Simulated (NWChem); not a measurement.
# CS2 (carbon disulfide) at B3LYP/pcseg-3

Aim: the electronic atomisation energy of CS2 (carbon disulfide) at B3LYP/pcseg-3, from 3 runs. 

Program for the calculation: NWChem 7.3.0.

**1. The molecule**

CS2 has 3 atoms, charge 0, and is taken as a singlet. As SMILES, `S=C=S`. The coordinates come from a PBE0-D4/def2-TZVP relaxation.

Bond lengths: S1–C2 1.548 Å, C2–S3 1.548 Å. Angles: S1–C2–S3 180.0°.

**2. The energy at B3LYP/pcseg-3**

m1.nw

```
START m1
TITLE "CS2"
memory stack 880 mb heap 220 mb global 1100 mb

GEOMETRY units angstrom noautosym nocenter noautoz
  S        1.357000      -0.156000       0.729100
  C        0.000000       0.000000       0.000000
  S       -1.357000       0.156000      -0.729100
END

BASIS spherical bse
  S library pcseg-3
  C library pcseg-3
END

DFT
  xc b3lyp
  grid fine
  convergence energy 1e-08
  iterations 100
  mulliken
  print low
END

TASK dft
```

The run is started by

```sh
nwchem m1.nw > m1.out
```

The log of the run, cut to the lines that bear on the results:

```text
[...]
 d= 0,ls=0.0,diis     1   -834.5275810040 -9.44D+02  3.69D-03  9.78D-01    25.6
[...]
 d= 0,ls=0.0,diis     8   -834.5948484457 -1.56D-09  4.17D-07  1.60D-08   167.1
         Total DFT energy =     -834.594848445680
      One electron energy =    -1368.395254172912
           Coulomb energy =      481.237080605322
    Exchange-Corr. energy =      -56.802956186098
 Nuclear repulsion energy =      109.366281308007
[...]
      Total Density - Mulliken Population Analysis
     ---------------------------------------------
    Atom       Charge   Shell Charges
 -----------   ------   -------------------------------------------------------
    1 S   16    16.06   2.00  1.31  0.59  0.34  1.12  0.47  5.86  0.60  1.75  1.62  0.27  0.00  0.00  0.05  0.06  0.00  0.01  0.00
    2 C    6     5.88   0.97  1.00  0.44  0.69  0.05  1.20  0.95  0.35  0.06  0.00  0.01  0.06  0.08  0.00  0.01  0.00
    3 S   16    16.06   2.00  1.31  0.59  0.34  1.12  0.47  5.86  0.60  1.75  1.62  0.27  0.00  0.00  0.05  0.06  0.00  0.01  0.00
[...]
```

It took 2.8 min on 1 thread of Intel Xeon Platinum 8259CL at 2.50GHz (Skylake/Cascade Lake), shared host; peak memory 0.14 GiB.

**3. The C atom at the same level**

c.nw

```
start c
memory stack 880 mb heap 220 mb global 1100 mb

geometry units angstroms noautosym nocenter noautoz
  C     0.000000    0.000000    0.000000
end

basis "ao basis" spherical bse
  * library pcseg-3
end

dft
  xc b3lyp
  mult 3
  grid fine
  convergence energy 1e-08
  maxiter 100
  mulliken
  print low
end

task dft energy
```

Run the same way, it converges to -37.86160 Eh (log not shown).

**4. The S atom**

mymol.nw

```
START mymol
TITLE "S"
memory 2200 mb
charge 0

GEOMETRY noautosym nocenter noautoz
  S        0.000000       0.000000       0.000000
END

BASIS spherical bse
  S library pcseg-3
END

DFT
  xc b3lyp
  mult 3
  grid fine
  convergence energy 1e-08
  maxiter 100
  mulliken
  noprint "final vectors analysis"
END

TASK dft energy
```

The run is started by

```sh
nwchem mymol.nw > mymol.out
```

The log of the run, cut to the lines that bear on the results:

```text
[...]
          Wavefunction type:  spin polarized.
          No. of atoms     :     1
          No. of electrons :    16
[...]
          Charge           :     0
          Spin multiplicity:     3
[...]
          AO basis - number of functions:    64
[...]
              XC Information
              --------------
                         B3LYP Method XC Potential
                     Hartree-Fock (Exact) Exchange  0.200
                        Slater Exchange Functional  0.800 local
                    Becke 1988 Exchange Functional  0.720 non-local
              Lee-Yang-Parr Correlation Functional  0.810
                  VWN I RPA Correlation Functional  0.190 local
[...]
 d= 0,ls=0.0,diis     1   -398.1287386332 -3.98D+02  2.99D-03  8.46D-02     1.6
[...]
 d= 0,ls=0.0,diis     7   -398.1457793279 -1.31D-10  4.34D-08  3.53D-12     8.4
[...]
         Total DFT energy =     -398.145779327856
      One electron energy =     -549.593214041858
           Coulomb energy =      177.096251714808
    Exchange-Corr. energy =      -25.648817000806
 Nuclear repulsion energy =        0.000000000000
[...]
      Total Density - Mulliken Population Analysis
     ---------------------------------------------
    Atom       Charge   Shell Charges
 -----------   ------   -------------------------------------------------------
    1 S   16    16.00   2.00  1.31  0.58  0.36  1.22  0.52  5.86  0.57  1.59  1.60  0.37  0.00  0.00  0.00  0.00  0.00  0.00  0.00
     --------------------------------------------
      Spin Density - Mulliken Population Analysis
     --------------------------------------------
    Atom       Charge   Shell Charges
 -----------   ------   -------------------------------------------------------
    1 S   16     2.00   0.00  0.00 -0.00 -0.01  0.05 -0.04  0.02  0.20  0.86  0.80  0.13  0.00  0.00  0.00  0.00  0.00  0.00 -0.00
[...]
      <S2> =      2.0040 (Exact =     2.0000)
[...]
```

It took 9.3 s on 1 thread of Intel Xeon Platinum 8259CL at 2.50GHz (Skylake/Cascade Lake), shared host; peak memory 0.11 GiB.

**5. Results**

At B3LYP/pcseg-3:

```
                     quantity          value
       molecule: total energy  -834.59485 Eh
         C atom: total energy   -37.86160 Eh
                 C atom: ⟨S²⟩          2.004
         S atom: total energy  -398.14578 Eh
                 S atom: ⟨S²⟩          2.004
electronic atomisation energy      12.019 eV
```

What this shows: Taking the molecule apart into free atoms costs 12.02 eV (277 kcal/mol), before zero-point energy and without spin-orbit coupling. Mulliken charges (molecule) run from -0.06 on S1 to +0.12 on C2; they depend strongly on the basis.
